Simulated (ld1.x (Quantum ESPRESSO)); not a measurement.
# Platinum: generating and testing a PAW potential

Aim: build the potential from the settings below, then test how well it stands in for the atom: other configurations, scattering, ghost states and the plane-wave cutoff that it needs.

Program: ld1.x (Quantum ESPRESSO) 7.5. Reference atom: PBE, scalar-relativistic, spherical and spin-unpolarised. All values are calculated.

### 1 Starting point

Typed settings, in words:

- element: platinum (Pt, Z = 78)
- type: PAW
- frozen core: [Xe]
- valence charge: 24
- reference configuration: 4f14 5d9 6s0 6p1
- partial waves: 6s (bound, empty): rcut 1.80, rcutus 2.30 bohr; 6s channel at 4.5 Ry: rcut 1.80, rcutus 2.30 bohr; 6p (bound): rcut 2.85, rcutus 3.65 bohr; 6p channel at 2.75 Ry: rcut 2.85, rcutus 3.65 bohr; 5d (bound): rcut 1.40, rcutus 1.80 bohr; 5d channel at -0.15 Ry: rcut 1.40, rcutus 1.80 bohr; 4f (bound): rcut 0.60, rcutus 0.75 bohr; 4f channel at -1.45 Ry: rcut 0.60, rcutus 0.75 bohr
- local potential: all-electron potential smoothed inside 0.70 bohr (lloc = -1)
- core correction: not asked for
- augmentation charge: PSQ, inside the norm-conserving radii

An earlier all-electron run gives the scale for the radii.

All-electron outer shells of the reference configuration (PBE, scalar-relativistic, ld1.x):

```
shell  level (eV)  outermost node (bohr)  outermost maximum (bohr)
   5s     -103.87                   0.49                      0.87
   4f      -72.10                      –                      0.38
   5p      -58.09                   0.53                      0.98
   5d       -8.11                   0.57                      1.26
   6s       -7.13                   1.14                      2.35
   6p       -1.84                   1.36                      3.47
```

### 2 Generation

The input, Pt.in:

```
 &input
   title='Pt', zed=78., rel=1, dft='PBE', iswitch=3,
   config='[Xe] 4f14 5d9 6s0 6p1',
   nld=4, rlderiv=3.95, eminld=-7.0, emaxld=5.0, deld=0.02
 /
 &inputp
   pseudotype=3, lpaw=.true., tm=.true., lloc=-1, rcloc=0.70,
   nlcc=.false.,
   which_augfun='PSQ', rmatch_augfun_nc=.true.,
   file_pseudopw='Pt.UPF', file_wfcaegen='ae.wfc', file_wfcncgen='nc.wfc', file_beta='beta', file_chi='chi', file_wfcusgen='us.wfc'
 /
8
6S  1  0   0.00   0.00  1.80  2.30  0.0
6S  1  0   0.00   4.50  1.80  2.30  0.0
6P  2  1   1.00   0.00  2.85  3.65  0.0
6P  2  1   0.00   2.75  2.85  3.65  0.0
5D  3  2   9.00   0.00  1.40  1.80  0.0
5D  3  2   0.00  -0.15  1.40  1.80  0.0
4F  4  3  14.00   0.00  0.60  0.75  0.0
4F  4  3   0.00  -1.45  0.60  0.75  0.0
 &test
   configts(1)='4f14 5d9 6s0 6p1'
 /
```

Launch:

```bash
$ ld1.x < Pt.in > Pt.out
```

The output, Pt.out (without the banner and most projector matrices):

```text
     Program LD1 v.7.5
     --------------------------- All-electron run ----------------------------

     Pt
     scalar relativistic calculation

     atomic number is 78.00
     dft =PBE   lsd =0 sic =0 latt =0  beta=0.20 tr2=1.0E-14
     Exchange-correlation= PBE
                           (   1   4   3   4   0   0   0)
     mesh =1277 r(mesh) =  98.81913 a.u. xmin = -7.00 dx = 0.01250
     1 Ry =  13.60569312 eV, c = 137.03599908

     n l     nl                  e(Ry)          e(Ha)          e(eV)
     1 0     1S 1( 2.00)     -5765.3290     -2882.6645    -78441.2970
     2 0     2S 1( 2.00)     -1012.9178      -506.4589    -13781.4490
     2 1     2P 1( 6.00)      -877.7247      -438.8623    -11942.0529
     3 0     3S 1( 2.00)      -238.0407      -119.0204     -3238.7091
     3 1     3P 1( 6.00)      -198.6785       -99.3392     -2703.1585
     4 0     4S 1( 2.00)       -51.2688       -25.6344      -697.5473
     4 1     4P 1( 6.00)       -38.3631       -19.1816      -521.9566
     3 2     3D 1(10.00)      -156.0359       -78.0180     -2122.9771
     5 0     5S 1( 2.00)        -7.6342        -3.8171      -103.8691
     5 1     5P 1( 6.00)        -4.2699        -2.1350       -58.0954
     4 2     4D 1(10.00)       -22.7003       -11.3502      -308.8533
     4 3     4F 1(14.00)        -5.2992        -2.6496       -72.0989
     5 2     5D 1( 9.00)        -0.5964        -0.2982        -8.1144
     6 0     6S 1( 0.00)        -0.5239        -0.2620        -7.1284
     6 1     6P 1( 1.00)        -0.1349        -0.0674        -1.8353

     final scf error:  8.9E-15 reached in  36 iterations

     Etot =  -36826.669673 Ry,  -18413.334837 Ha, -501052.366317 eV

     Ekin =   41082.939586 Ry,   20541.469793 Ha,  558961.868604 eV
     Encl =  -91515.036814 Ry,  -45757.518407 Ha,-1245125.507035 eV
     Eh   =   14313.638006 Ry,    7156.819003 Ha,  194746.966179 eV
     Exc  =    -708.210451 Ry,    -354.105226 Ha,   -9635.694064 eV

     normalization and overlap integrals

     s(1S/1S) =  1.000000  <r> =   0.0171  <r2> =    0.0004  r(max) =   0.0106
     s(2S/2S) =  1.000000  <r> =   0.0723  <r2> =    0.0062  r(max) =   0.0612
     s(2P/2P) =  1.000000  <r> =   0.0652  <r2> =    0.0052  r(max) =   0.0507
     s(3S/3S) =  1.000000  <r> =   0.1871  <r2> =    0.0400  r(max) =   0.1726
     s(3P/3P) =  1.000000  <r> =   0.1882  <r2> =    0.0411  r(max) =   0.1726
     s(4S/4S) =  1.000000  <r> =   0.4150  <r2> =    0.1944  r(max) =   0.3890
     s(4P/4P) =  1.000000  <r> =   0.4419  <r2> =    0.2219  r(max) =   0.4089
     s(3D/3D) =  1.000000  <r> =   0.1704  <r2> =    0.0340  r(max) =   0.1396
     s(5S/5S) =  1.000000  <r> =   0.9527  <r2> =    1.0189  r(max) =   0.8657
     s(5P/5P) =  1.000000  <r> =   1.1048  <r2> =    1.3823  r(max) =   0.9810
     s(4D/4D) =  1.000000  <r> =   0.4682  <r2> =    0.2534  r(max) =   0.4193
     s(4F/4F) =  1.000000  <r> =   0.5162  <r2> =    0.3248  r(max) =   0.3842
     s(5D/5D) =  1.000000  <r> =   1.6689  <r2> =    3.3621  r(max) =   1.2596
     s(6S/6S) =  1.000000  <r> =   2.8431  <r2> =    9.2873  r(max) =   2.3532
     s(6P/6P) =  1.000000  <r> =   4.5856  <r2> =   25.0275  r(max) =   3.4670

     ------------------------ End of All-electron run ------------------------

     --------------------- Generating PAW atomic setup --------------------

      Generating local potential from pseudized AE potential:
      Matching radius rcloc =   0.7000

      Local pseudo, rcloc= 0.700 Estimated cut-off energy=    50.37 Ry

      Computing core charge for PAW:

       r > 0.29 : true rho core
       r < 0.29 : rho core = a sin(br)/r    a= 181.56  b=   6.66

      Integrated core pseudo-charge :  31.47
      Wfc-us  6S rcutus= 2.324  Estimated cut-off energy=     8.20 Ry
      Wfc-us  6S rcutus= 2.324  Estimated cut-off energy=    17.67 Ry
      Wfc-us  6P rcutus= 3.645  Estimated cut-off energy=     5.68 Ry
      Wfc-us  6P rcutus= 3.645  Estimated cut-off energy=     5.79 Ry
      Wfc-us  5D rcutus= 1.810  Estimated cut-off energy=    35.24 Ry
      Wfc-us  5D rcutus= 1.810  Estimated cut-off energy=    36.95 Ry
      Wfc-us  4F rcutus= 0.754  Estimated cut-off energy=   280.56 Ry
      Wfc-us  4F rcutus= 0.754  Estimated cut-off energy=   337.29 Ry

     Required augmentation: PSQ   radius:    3.650000

     Q pseudized with Bessel functions
     Expected ecutrho=    1584.7601 due to l1=  3   l2=  3

     Estimated PAW energy =-1272.184275 Ryd

     The PAW screened D coefficients
     1.72644     1.21720     0.00000     0.00000     0.00000     0.00000
     0.00000     0.00000
     1.21720     1.57418     0.00000     0.00000     0.00000     0.00000
     0.00000     0.00000
     0.00000     0.00000     0.35581     0.67175     0.00000     0.00000
     0.00000     0.00000
     0.00000     0.00000     0.67175     1.43378     0.00000     0.00000
     0.00000     0.00000
     0.00000     0.00000     0.00000     0.00000     0.95689     0.63736
     0.00000     0.00000
     0.00000     0.00000     0.00000     0.00000     0.63736     0.42568
     0.00000     0.00000
     0.00000     0.00000     0.00000     0.00000     0.00000     0.00000
    -8.71749    -4.62146
     0.00000     0.00000     0.00000     0.00000     0.00000     0.00000
    -4.62146    -2.30647

     The PAW descreened D coefficients (US)
     3.54516     4.58283     0.00000     0.00000     0.00000     0.00000
     0.00000     0.00000
     4.58283    -3.74960     0.00000     0.00000     0.00000     0.00000
     0.00000     0.00000
     0.00000     0.00000    -0.09874   485.78447     0.00000     0.00000
     0.00000     0.00000
     0.00000     0.00000   485.78447    -5.15168     0.00000     0.00000
     0.00000     0.00000
     0.00000     0.00000     0.00000     0.00000    -8.23949    -2.01039
     0.00000     0.00000
     0.00000     0.00000     0.00000     0.00000    -2.01039    -0.68772
     0.00000     0.00000
     0.00000     0.00000     0.00000     0.00000     0.00000     0.00000
    30.39715    19.63896
     0.00000     0.00000     0.00000     0.00000     0.00000     0.00000
    19.63896    13.05326

     ------------------- End of pseudopotential generation -------------------

     [... the all-electron block is printed once more ...]


     Computing logarithmic derivative in   3.95334
     Computing logarithmic derivative in   3.95334
     Computing the partial wave expansion
     R is outside the sphere for l=    0 j= 0.00
     R is outside the sphere for l=    0 j= 0.00
     R is outside the sphere for l=    1 j= 0.00
     R is outside the sphere for l=    1 j= 0.00
     R is outside the sphere for l=    2 j= 0.00
     R is outside the sphere for l=    2 j= 0.00
     R is outside the sphere for l=    3 j= 0.00
     R is outside the sphere for l=    3 j= 0.00

     ---------------------- Testing the pseudopotential ----------------------

     Pt
     scalar relativistic calculation

     atomic number is 78.00   valence charge is 24.00
     dft = SLA  PW   PBX  PBC   lsd =0 sic =0 latt =0  beta=0.20 tr2=1.0E-14
     mesh =1277 r(mesh) =  98.81913 xmin = -7.00 dx = 0.01250

     n l     nl             e AE (Ry)        e PS (Ry)    De AE-PS (Ry)
     4 3     4F   1(14.00)       -5.29917       -5.29933        0.00016
     3 2     5D   1( 9.00)       -0.59640       -0.59640        0.00001
     1 0     6S   1( 0.00)       -0.52392       -0.52393        0.00000
     2 1     6P   1( 1.00)       -0.13489       -0.13489        0.00000

     eps = 1.9E-15  iter = 30

     Etot =  -36826.669673 Ry,  -18413.334837 Ha, -501052.366317 eV
     Etotps = -1272.185047 Ry,    -636.092523 Ha,  -17308.959344 eV

     Ekin =    1457.725460 Ry,     728.862730 Ha,   19833.365268 eV
     Encl =   -2608.528669 Ry,   -1304.264335 Ha,  -35490.840579 eV
     Ehrt =     586.828334 Ry,     293.414167 Ha,    7984.206233 eV
     Ecxc =    -708.210172 Ry,    -354.105086 Ha,   -9635.690265 eV

     ---------------------- End of pseudopotential test ----------------------
```

Run time: 2.1 s. Hardware: 1 thread of Neoverse-V1, shared host. This counts the later configuration tests of the new file too.

All-electron and pseudo partial waves u(r) = r·R(r), from the program's wave files:

```
r (bohr)    6s AE   6s PS
   0.182  -0.0750  0.0493
   0.365   0.1819  0.1010
   0.548  -0.1377  0.1566
   0.730  -0.3133  0.2168
   0.912  -0.2447  0.2816
   1.095  -0.0539  0.3503
   1.277   0.1568  0.4198
   1.460   0.3405  0.4876
   1.642   0.4798  0.5494
   1.825   0.5762  0.6018
   2.007   0.6348  0.6409
   2.190   0.6639  0.6643
   2.372   0.6702  0.6702
   2.555   0.6598  0.6598
   2.738   0.6377  0.6377
   2.920   0.6078  0.6078
   3.102   0.5731  0.5731
   3.285   0.5355  0.5355
   3.468   0.4968  0.4968
   3.650   0.4584  0.4584
   3.832   0.4209  0.4209
   4.015   0.3848  0.3848
   4.198   0.3505  0.3505
   4.380   0.3184  0.3184
   4.562   0.2885  0.2885
   4.745   0.2607  0.2607
```

### 3 Configuration tests

The input, Pt.test.in:

```
 &input
   title='Pt', zed=78., rel=1, dft='PBE', iswitch=2,
   config='[Xe] 4f14 5d9 6s0 6p1'
 /
 &test
   file_pseudo='Pt.UPF', nconf=8,
   configts(1)='4f14 5d9 6s0 6p1',
   configts(2)='4f14 5d9 6s1 6p0',
   configts(3)='4f14 5d9 6s0 6p0',
   configts(4)='4f14 5d8 6s0 6p0',
   configts(5)='4f14 5d8 6s1 6p1',
   configts(6)='4f14 5d9 6s0.5 6p0',
   configts(7)='4f14 5d8 6s1 6p0',
   configts(8)='4f13 5d9 6s1 6p0'
 /
```

Launch:

```bash
$ ld1.x < Pt.test.in > Pt.test.out
```

Pt.test.out, the pseudopotential blocks:

```text
     ---------------------- Testing the pseudopotential ----------------------

     Pt
     scalar relativistic calculation

     atomic number is 78.00   valence charge is 24.00
     dft =SLA  PW   PBX  PBC   lsd =0 sic =0 latt =0  beta=0.20 tr2=1.0E-14
     mesh =1277 r(mesh) =  98.81913 xmin = -7.00 dx = 0.01250

     n l     nl             e AE (Ry)        e PS (Ry)    De AE-PS (Ry)
     4 3     4F   1(14.00)       -5.29917       -5.29933        0.00016
     3 2     5D   1( 9.00)       -0.59640       -0.59640        0.00001
     1 0     6S   1( 0.00)       -0.52392       -0.52393        0.00000
     2 1     6P   1( 1.00)       -0.13489       -0.13489        0.00000

     eps = 7.2E-15  iter = 29

     Etot =  -36826.669673 Ry,  -18413.334837 Ha, -501052.366315 eV
     Etotps = -1272.185047 Ry,    -636.092523 Ha,  -17308.959341 eV

     Ekin =    1457.725460 Ry,     728.862730 Ha,   19833.365264 eV
     Encl =   -2608.528669 Ry,   -1304.264334 Ha,  -35490.840572 eV
     Ehrt =     586.828334 Ry,     293.414167 Ha,    7984.206232 eV
     Ecxc =    -708.210172 Ry,    -354.105086 Ha,   -9635.690265 eV

     ---------------------- End of pseudopotential test ----------------------
```

7 tests gave no usable energy difference (4f14 5d9 6s1 6p0; 4f14 5d9 6s0 6p0; 4f14 5d8 6s0 6p0; 4f14 5d8 6s1 6p1; others); the test run stopped with "negative rho".

### 4 Logarithmic derivatives

Taken from the files of the generation run. The phase is arctan(r·u′/u) with u = r·R, unwrapped, with energies in Ry. A pole is an energy at which the radial function vanishes at the test radius. The pseudo phase is shifted by a multiple of π to meet the all-electron one at the reference energy. Levels narrower than the energy grid can be missing from the poles. Left out: p, where the overlap operator is not positive , so their phases aren't trusted. The last column is the largest difference on the grid between −1 and +1 Ry.

| channel | radius (bohr) | reference (Ry) | poles AE | poles PS | window around the reference with phases within 0.05 rad (Ry) | largest difference near zero (rad) |
| --- | --- | --- | --- | --- | --- | --- |
| s | 3.95 | -0.52 | -0.24, 3.00 | -0.24, 3.00 | the whole range | 0.002 |
| d | 3.95 | -0.60 | -0.56, 1.95 | -0.56, 1.94 | below 3.5 | 0.001 |
| f | 3.95 | -5.30 | 1.80, 4.45 | 1.81, 4.53 | below 2.7 | 0.007 |

Phases (rad) along the scan:

```
E (Ry)    f AE    f PS    d AE    d PS
 -7.00   1.478   1.478   1.475   1.475
 -6.48   1.475   1.475   1.472   1.472
 -5.96   1.471   1.471   1.468   1.468
 -5.44   1.467   1.467   1.463   1.463
 -4.92   1.462   1.462   1.457   1.457
 -4.40   1.456   1.456   1.451   1.451
 -3.88   1.450   1.450   1.443   1.443
 -3.36   1.442   1.442   1.433   1.433
 -2.84   1.432   1.432   1.421   1.421
 -2.32   1.420   1.420   1.405   1.405
 -1.80   1.404   1.404   1.383   1.383
 -1.28   1.382   1.382   1.345   1.345
 -0.76   1.348   1.348   1.204   1.204
 -0.24   1.289   1.289  -1.856  -1.856
  0.28   1.145   1.146  -2.151  -2.151
  0.80   0.337   0.343  -3.804  -3.805
  1.32  -1.317  -1.312  -4.534  -4.535
  1.84  -1.583  -1.579  -4.692  -4.692
  2.36  -1.764  -1.752  -4.784  -4.784
  2.88  -2.742  -2.529  -4.892  -4.895
  3.40  -4.467  -4.435  -5.213  -5.240
  3.92  -4.638  -4.626  -7.213  -7.276
  4.44  -4.712  -4.702  -7.666  -7.681
  4.96  -4.771  -4.759  -7.771  -7.781
```

### 5 Cutoff and ghost test in a Bessel basis

This step uses the generator's waves and projectors in a separate script. Basis: spherical Bessel functions vanishing at 20 bohr, q² up to the cutoff; potential fixed at the reference.

No cutoffs are read. The overlap operator is not positive in p (lowest eigenvalue -0.474), so the test is not defined there. Ghost test: ghost states, bound below the all-electron valence or empty levels of the same l: s at -358.7 eV, s at -305.1 eV (p not tested).

### 6 What came out

| quantity | value |
| --- | --- |
| cutoffs | not determined |
| bound ghosts | s at -358.70 eV, s at -305.09 eV |
| configuration tests | no usable energy difference |
| largest phase difference near zero energy, channels read | 0.007 rad |
| lowest eigenvalue of the overlap (Bessel basis) | -0.474 (p) |
| density cutoff estimated by the generator | 1585 Ry |

What this shows: A bound ghost (s) makes it unfit for use: electrons can fall into a state that the atom doesn't have. The overlap operator is not positive definite in p, so a plane-wave run would break down once the basis is large enough. The test run broke off, so later configurations gave nothing; no test gave an energy difference. No cutoffs are read. Near zero energy the phases of the channels with partial waves that could be evaluated agree within 0.007 rad. All of this concerns the isolated atom, not yet a solid.
